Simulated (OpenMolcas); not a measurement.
# C2H8GaN (SMILES [CH3][Ga]([CH3])[NH2]): a chain of runs

We compute the energy (HF/ANO-RCC-MB), then a single-point energy (CASSCF(2,2)/ANO-RCC-VDZP), then the energy along one coordinate (CASPT2(2,2)/ANO-RCC-VDZP), then the energy along one coordinate (SC-NEVPT2(2,2)/ANO-RCC-VDZP), then an energy scan (MC-PDFT[tPBE](2,2)/ANO-RCC-VDZP) of C2H8GaN. 

The results are computed with OpenMolcas 26.06.

### Step 1. The structure to begin with

C2H8GaN: 12 atoms, total charge 0, spin state singlet. As SMILES, `[CH3][Ga]([CH3])[NH2]`. The coordinates come from a PBE0-D4/def2-TZVP relaxation.

Bond lengths: C1–Ga2 1.967 Å, Ga2–C3 1.967 Å, Ga2–N4 1.824 Å, C1–H5 1.091 Å, C1–H6 1.093 Å, C1–H7 1.093 Å, C3–H8 1.093 Å, C3–H9 1.091 Å, C3–H10 1.093 Å, N4–H11 1.006 Å, N4–H12 1.006 Å. Some angles: C1–Ga2–C3 126.1°, C1–Ga2–N4 117.0°, C3–Ga2–N4 117.0°, Ga2–C1–H5 111.8°, Ga2–C1–H6 110.6°, Ga2–C1–H7 110.6°, Ga2–C3–H8 110.6°, Ga2–C3–H9 111.7°, Ga2–C3–H10 110.6°, Ga2–N4–H11 124.2°.

### Step 2. The energy at HF/ANO-RCC-MB (DKH2) (run 1)

Contents of geom.xyz:

```xyz
12

C     -0.496600     1.795100    -0.383100
Ga    -0.078800    -0.097900    -0.052000
C      1.442300    -0.783000     0.989400
N     -1.206800    -1.333200    -0.779100
H     -1.389900     1.910300    -0.999000
H     -0.659300     2.323300     0.559900
H      0.336100     2.290100    -0.889200
H      1.414300    -0.397200     2.011600
H      1.443400    -1.873300     1.034100
H      2.387700    -0.456700     0.548400
H     -2.017200    -1.104900    -1.329400
H     -1.098200    -2.328000    -0.677500
```

Contents of step1.inp:

```
&GATEWAY
Coord = geom.xyz
Basis = ANO-RCC-MB
Group = NoSym
&SEWARD
&SCF
PrOrbitals = 0
&LOCALISATION
Occupied
Freeze
Pipek-Mezey
&LOCALISATION
FileOrb = $Project.LocOrb
Virtual
Pipek-Mezey
```

Launch:

```
export MOLCAS_MEM=1860
pymolcas step1.inp > step1.log
```

What it wrote:

```text
--- Start Module: gateway ---
[...]
--- Stop Module: gateway /rc=_RC_ALL_IS_WELL_ ---
[...]
      Basis functions           41
[...]
       Convergence after  10 Iterations
[...]
::    Total SCF energy                              -2076.8975022431
[...]
      Total spin, S                                     0.0000000000
[...]
      Total electronic charge=   58.000000
      Total            charge=   -0.000000
[...]
      Dipole Moment (debye):
      Origin of the operator (angstrom)=   -0.0918   -0.1122   -0.0605
                   X= -4.0361E-01               Y= -4.3950E-01               Z= -2.5486E-01           Total=  6.4886E-01
      Quadrupole Moment (debye*angstrom):
[...]
--- Start Module: localisation ---
[...]
--- Stop Module: localisation /rc=_RC_ALL_IS_WELL_ ---
--- Start Module: localisation ---
[...]
--- Stop Module: localisation /rc=_RC_ALL_IS_WELL_ ---
[...]
```

It took 12 s on 1 thread of Intel Xeon Platinum 8259CL at 2.50GHz (Skylake/Cascade Lake), shared host; peak memory 0.41 GiB.

### Step 3. A single-point energy at CASSCF(2,2)/ANO-RCC-VDZP (DKH2, RICD fitting) (run 2)

geom.xyz is that of step 2.

Contents of step2.inp:

```
* C2H8GaN CASSCF
&GATEWAY
Coord = geom.xyz
Basis = ANO-RCC-MB
Group = NoSym
&SEWARD
&RASSCF
FileOrb = $CurrDir/step1.LocOrb
Alter = 2
1 28 29
1 30 31
Spin = 1
Nactel = 2 0 0
Inactive = 28
Ras2 = 2
OrbListing = Nothing
>>> COPY $Project.RunFile RUNFIL1
>>> COPY $Project.RasOrb INPORB
&GATEWAY
Coord = geom.xyz
Basis = ANO-RCC-VDZP
Group = NoSym
RICD
&SEWARD
>>> COPY $Project.RunFile RUNFIL2
&EXPBAS
&RASSCF
FileOrb = $Project.ExpOrb
Spin = 1
Nactel = 2 0 0
Inactive = 28
Ras2 = 2
OrbListing = Nothing
OrbAppear = Compact
```

Launch:

```
export MOLCAS_MEM=1860
pymolcas step2.inp > step2.log
```

What it wrote:

```text
--- Start Module: gateway ---
[...]
--- Stop Module: gateway /rc=_RC_ALL_IS_WELL_ ---
[...]
      Basis functions           41
[...]
      Number of active orbitals                  2
[...]
      Spin quantum number                      0.0
[...]
      Active orbitals                            2
[...]
      Number of CSFs                             3
[...]
      Number of root(s) required                 1
[...]
      Convergence after 10 iterations
[...]
      printout of CI-coefficients larger than  0.05 for root  1
      energy=   -2076.909214
      conf/sym  11     Coeff  Weight
             1  20   0.99432 0.98867
             3  02  -0.10643 0.01133
      Natural orbitals and occupation numbers for root  1
      sym 1:   1.977344   0.022656
      ************************************************************************************************************************
      *                                                    Final results                                                     *
[...]
::    RASSCF root number  1 Total energy:  -2076.90921387
[...]
      Basis functions          109
[...]
--- Start Module: expbas ---
[...]
--- Stop Module: expbas /rc=_RC_ALL_IS_WELL_ ---
--- Start Module: rasscf ---
[...]
      Convergence after 13 iterations
[...]
      Natural orbitals and occupation numbers for root  1
      sym 1:   1.979679   0.020321
      ************************************************************************************************************************
      *                                                    Final results                                                     *
[...]
::    RASSCF root number  1 Total energy:  -2077.13059359
[...]
      Total electronic charge=   58.000000
      Total            charge=   -0.000000
[...]
      Dipole Moment (debye):
      Origin of the operator (angstrom)=   -0.0918   -0.1122   -0.0605
                   X= -6.2459E-02               Y=  7.0627E-02               Z= -3.8502E-02           Total=  1.0184E-01
      Quadrupole Moment (debye*angstrom):
[...]
--- Stop Module: rasscf /rc=_RC_ALL_IS_WELL_ ---
[...]
```

Run time: 33 s. Hardware: 1 thread of Intel Xeon Platinum 8259CL at 2.50GHz (Skylake/Cascade Lake), shared host; peak memory 0.41 GiB.

### Step 4. An energy scan at CASPT2(2,2)/ANO-RCC-VDZP (DKH2, RICD fitting, ipea shift 0.25 Eh, pt2 variant SS) (run 3)

Contents of step3.input:

```
>>> COPY $CurrDir/step2.RasOrb $Project.RasOrb
>>> ForEach K in (1, 2, 3, 4, 5, 6, 7, 8, 9)

&GATEWAY
 Coord
 $CurrDir/point$K.xyz
 Basis
 ANO-RCC-VDZP
 Group
 NoSym
 RICD

&SEWARD

&RASSCF
 FileOrb
 $Project.RasOrb
 Spin
 1
 Nactel
 2 0 0
 Inactive
 28
 Ras2
 2
 OrbListing
 Nothing
 OrbAppear
 Compact

&CASPT2
 Imaginary
 0.2
 Frozen
 12
>>> EndDo
```

Launch:

```
export MOLCAS_MEM=1860
pymolcas step3.input > step3.log
```

What it wrote:

```text
[...]
      Basis functions          109
[...]
      Number of active orbitals                  2
[...]
      Spin quantum number                      0.0
[...]
      Active orbitals                            2
[...]
      Number of CSFs                             3
[...]
      Number of root(s) required                 1
[...]
      Convergence after 10 iterations
[...]
      printout of CI-coefficients larger than  0.05 for root  1
      energy=   -2077.111147
      conf/sym  11     Coeff  Weight
             1  20   0.99660 0.99321
             3  02  -0.08242 0.00679
      Natural orbitals and occupation numbers for root  1
      sym 1:   1.986414   0.013586
      ************************************************************************************************************************
      *                                                    Final results                                                     *
[...]
::    RASSCF root number  1 Total energy:  -2077.11114691
[...]
      E2 (Variational):          -0.7625498492
[...]
::    CASPT2 Root  1     Total energy:  -2077.87369676
[...]
      Convergence after 10 iterations
[...]
      Natural orbitals and occupation numbers for root  1
      sym 1:   1.979662   0.020338
      ************************************************************************************************************************
      *                                                    Final results                                                     *
[...]
      Convergence after 12 iterations
[...]
      Natural orbitals and occupation numbers for root  1
      sym 1:   1.685230   0.314770
      ************************************************************************************************************************
      *                                                    Final results                                                     *
[...]
      Convergence after 10 iterations
[...]
      Natural orbitals and occupation numbers for root  1
      sym 1:   1.419764   0.580236
      ************************************************************************************************************************
      *                                                    Final results                                                     *
[...]
      Convergence after  8 iterations
[...]
      Natural orbitals and occupation numbers for root  1
      sym 1:   1.175630   0.824370
      ************************************************************************************************************************
      *                                                    Final results                                                     *
[...]
::    RASSCF root number  1 Total energy:  -2077.01619517
[...]
::    CASPT2 Root  1     Total energy:  -2077.75017371
[...]
      Convergence after  7 iterations
[...]
      Natural orbitals and occupation numbers for root  1
      sym 1:   1.042702   0.957298
      ************************************************************************************************************************
      *                                                    Final results                                                     *
[...]
::    RASSCF root number  1 Total energy:  -2077.01529394
[...]
      Dipole Moment (debye):
      Origin of the operator (angstrom)=   -0.2010    0.3824   -0.1470
                   X= -1.5791E-01               Y=  4.6928E-01               Z= -1.1277E-01           Total=  5.0782E-01
      Quadrupole Moment (debye*angstrom):
[...]
      E2 (Variational):          -0.7332816727
      Total energy:           -2077.7485756165
[...]
      Reference weight:           0.82287
[...]
::    CASPT2 Root  1     Total energy:  -2077.74857562
[...]
```

It took 3.1 min on 1 thread of Intel Xeon Platinum 8259CL at 2.50GHz (Skylake/Cascade Lake), shared host; peak memory 0.24 GiB.

The scan, from its lowest point:

| Ga2–C1 (Å) | energy (kJ/mol) |
| --- | --- |
| 1.770 | 36.5 |
| 1.967 | 0.0 |
| 2.163 | 23.0 |
| 2.458 | 96.1 |
| 2.852 | 197.6 |
| 3.343 | 288.0 |
| 3.933 | 340.9 |
| 4.720 | 360.8 |
| 5.900 | 365.0 |

### Step 5. The energy along one coordinate at SC-NEVPT2(2,2)/ANO-RCC-VDZP (DKH2, RICD fitting, pt2 variant SC-NEVPT2) (run 4)

Contents of step4.inp:

```
>>> EXPORT MOLCAS_PRINT=2
>>> COPY $CurrDir/step2.RasOrb $Project.RasOrb
>>> ForEach K in (1, 2, 3, 4, 5, 6, 7, 8, 9)
&gateway
coord
$CurrDir/point$K.xyz
basis
ANO-RCC-VDZP
group
NoSym
ricd
&seward
&rasscf
fileorb
$Project.RasOrb
spin
1
nactel
2 0 0
inactive
28
ras2
2
orblisting
Nothing
orbappear
Compact
&caspt2
sc-nevpt2
frozen
12
>>> EndDo
```

Launch:

```
export MOLCAS_MEM=1860
pymolcas step4.inp > step4.log
```

What it wrote:

```text
--- Start Module: gateway ---
[...]
--- Stop Module: gateway /rc=_RC_ALL_IS_WELL_ ---
[...]
      Basis functions          109
[...]
      Number of active orbitals                  2
[...]
      Spin quantum number                      0.0
[...]
      Active orbitals                            2
[...]
      Number of CSFs                             3
[...]
      Number of root(s) required                 1
[...]
      Convergence after 10 iterations
[...]
      printout of CI-coefficients larger than  0.05 for root  1
      energy=   -2077.111147
      conf/sym  11     Coeff  Weight
             1  20   0.99660 0.99321
             3  02  -0.08242 0.00679
      Natural orbitals and occupation numbers for root  1
      sym 1:   1.986414   0.013586
      ************************************************************************************************************************
      *                                                    Final results                                                     *
[...]
::    RASSCF root number  1 Total energy:  -2077.11114691
[...]
      E2 (Variational):          -0.7574383291
[...]
::    SC-NEVPT2 Root  1     Total energy:  -2077.86848583
[...]
      Convergence after 10 iterations
[...]
      Natural orbitals and occupation numbers for root  1
      sym 1:   1.979662   0.020338
      ************************************************************************************************************************
      *                                                    Final results                                                     *
[...]
      Convergence after 12 iterations
[...]
      Natural orbitals and occupation numbers for root  1
      sym 1:   1.685230   0.314770
      ************************************************************************************************************************
      *                                                    Final results                                                     *
[...]
      Convergence after 10 iterations
[...]
      Natural orbitals and occupation numbers for root  1
      sym 1:   1.419764   0.580236
      ************************************************************************************************************************
      *                                                    Final results                                                     *
[...]
      Convergence after  8 iterations
[...]
      Natural orbitals and occupation numbers for root  1
      sym 1:   1.175630   0.824370
      ************************************************************************************************************************
      *                                                    Final results                                                     *
[...]
::    RASSCF root number  1 Total energy:  -2077.01619517
[...]
::    SC-NEVPT2 Root  1     Total energy:  -2077.74734288
[...]
--- Start Module: rasscf ---
[...]
      Convergence after  7 iterations
[...]
      Natural orbitals and occupation numbers for root  1
      sym 1:   1.042702   0.957298
      ************************************************************************************************************************
      *                                                    Final results                                                     *
[...]
::    RASSCF root number  1 Total energy:  -2077.01529394
[...]
      Total electronic charge=   58.000000
      Total            charge=   -0.000000
[...]
--- Stop Module: rasscf /rc=_RC_ALL_IS_WELL_ ---
[...]
      E2 (Variational):          -0.7306168915
      Total energy:           -2077.7459108353
[...]
      Reference weight:           0.82223
[...]
::    SC-NEVPT2 Root  1     Total energy:  -2077.74591084
[...]
```

Run time: 2.9 min. Hardware: 1 thread of Intel Xeon Platinum 8259CL at 2.50GHz (Skylake/Cascade Lake), shared host; peak memory 0.24 GiB.

The scan, from its lowest point:

| Ga2–C1 (Å) | energy (kJ/mol) |
| --- | --- |
| 1.770 | 40.1 |
| 1.967 | 0.0 |
| 2.163 | 20.2 |
| 2.458 | 90.8 |
| 2.852 | 192.6 |
| 3.343 | 285.3 |
| 3.933 | 338.8 |
| 4.720 | 358.2 |
| 5.900 | 361.9 |

### Step 6. The energy along one coordinate at MC-PDFT[tPBE](2,2)/ANO-RCC-VDZP (DKH2, RICD fitting) (run 5)

Contents of step5.input:

```
>>> COPY $CurrDir/step2.RasOrb $Project.RasOrb
>>> ForEach K in (1, 2, 3, 4, 5, 6, 7, 8, 9)
&GATEWAY
COORD=$CurrDir/point$K.xyz
BASIS=ANO-RCC-VDZP
GROUP=NoSym
RICD
&SEWARD
&RASSCF
FILEORB=$Project.RasOrb
SPIN=1
NACTEL=2 0 0
INACTIVE=28
RAS2=2
ORBLISTING=Nothing
ORBAPPEAR=Compact
&MCPDFT
KSDFT=T:PBE
>>> EndDo
```

Launch:

```
export MOLCAS_MEM=1860
pymolcas step5.input > step5.log
```

What it wrote:

```text
--- Start Module: gateway ---
[...]
--- Stop Module: gateway /rc=_RC_ALL_IS_WELL_ ---
[...]
      Basis functions          109
[...]
      Number of active orbitals                  2
[...]
      Spin quantum number                      0.0
[...]
      Active orbitals                            2
[...]
      Number of CSFs                             3
[...]
      Number of root(s) required                 1
[...]
      Convergence after 10 iterations
[...]
      printout of CI-coefficients larger than  0.05 for root  1
      energy=   -2077.111147
      conf/sym  11     Coeff  Weight
             1  20   0.99660 0.99321
             3  02  -0.08242 0.00679
      Natural orbitals and occupation numbers for root  1
      sym 1:   1.986414   0.013586
      ************************************************************************************************************************
      *                                                    Final results                                                     *
[...]
::    RASSCF root number  1 Total energy:  -2077.11114691
[...]
::    MCPDFT root number  1 Total energy:  -2079.21833812
[...]
      Convergence after 10 iterations
[...]
      Natural orbitals and occupation numbers for root  1
      sym 1:   1.979662   0.020338
      ************************************************************************************************************************
      *                                                    Final results                                                     *
[...]
      Convergence after 12 iterations
[...]
      Natural orbitals and occupation numbers for root  1
      sym 1:   1.685230   0.314770
      ************************************************************************************************************************
      *                                                    Final results                                                     *
[...]
      Convergence after 10 iterations
[...]
      Natural orbitals and occupation numbers for root  1
      sym 1:   1.419764   0.580236
      ************************************************************************************************************************
      *                                                    Final results                                                     *
[...]
      Convergence after  8 iterations
[...]
      Natural orbitals and occupation numbers for root  1
      sym 1:   1.175630   0.824370
      ************************************************************************************************************************
      *                                                    Final results                                                     *
[...]
::    RASSCF root number  1 Total energy:  -2077.01619517
[...]
::    MCPDFT root number  1 Total energy:  -2079.09010004
[...]
      Convergence after  7 iterations
[...]
      Natural orbitals and occupation numbers for root  1
      sym 1:   1.042702   0.957298
      ************************************************************************************************************************
      *                                                    Final results                                                     *
[...]
::    RASSCF root number  1 Total energy:  -2077.01529394
[...]
      Total electronic charge=   58.000000
      Total            charge=   -0.000000
[...]
      Dipole Moment (debye):
      Origin of the operator (angstrom)=   -0.2010    0.3824   -0.1470
                   X= -1.5791E-01               Y=  4.6928E-01               Z= -1.1277E-01           Total=  5.0782E-01
      Quadrupole Moment (debye*angstrom):
[...]
::    MCPDFT root number  1 Total energy:  -2079.08895016
[...]
```

Wall time 3.1 min (1 thread of Intel Xeon Platinum 8259CL at 2.50GHz (Skylake/Cascade Lake), shared host); peak memory 0.24 GiB.

The scan, from its lowest point:

| Ga2–C1 (Å) | energy (kJ/mol) |
| --- | --- |
| 1.770 | 36.3 |
| 1.967 | 0.0 |
| 2.163 | 21.0 |
| 2.458 | 91.0 |
| 2.852 | 192.8 |
| 3.343 | 290.1 |
| 3.933 | 350.9 |
| 4.720 | 373.0 |
| 5.900 | 376.0 |

### Step 7. Summary of results

| quantity | value |
| --- | --- |
| run 1, HF/ANO-RCC-MB: total energy | -2076.89750 Eh |
| run 1, HF/ANO-RCC-MB: dipole moment | 0.65 D |
| run 1, HF/ANO-RCC-MB: HOMO energy | -10.88 eV |
| run 1, HF/ANO-RCC-MB: LUMO energy | 3.29 eV |
| run 1, HF/ANO-RCC-MB: HOMO–LUMO gap | 14.17 eV |
| run 2, CASSCF(2,2)/ANO-RCC-VDZP: total energy | -2077.13059 Eh |
| run 2, CASSCF(2,2)/ANO-RCC-VDZP: dipole moment (CASSCF density) | 0.10 D |
| run 3, CASPT2(2,2)/ANO-RCC-VDZP: lowest energy of the scan | -2077.88761 Eh |
| run 4, SC-NEVPT2(2,2)/ANO-RCC-VDZP: lowest energy of the scan | -2077.88377 Eh |
| run 5, MC-PDFT[tPBE](2,2)/ANO-RCC-VDZP: lowest energy of the scan | -2079.23216 Eh |

In words: Mulliken charges (run 1, HF/ANO-RCC-MB) run from -0.78 on N4 to +1.06 on Ga2. Mulliken charges (run 2, CASSCF(2,2)/ANO-RCC-VDZP) run from -0.56 on N4 to +1.31 on Ga2.
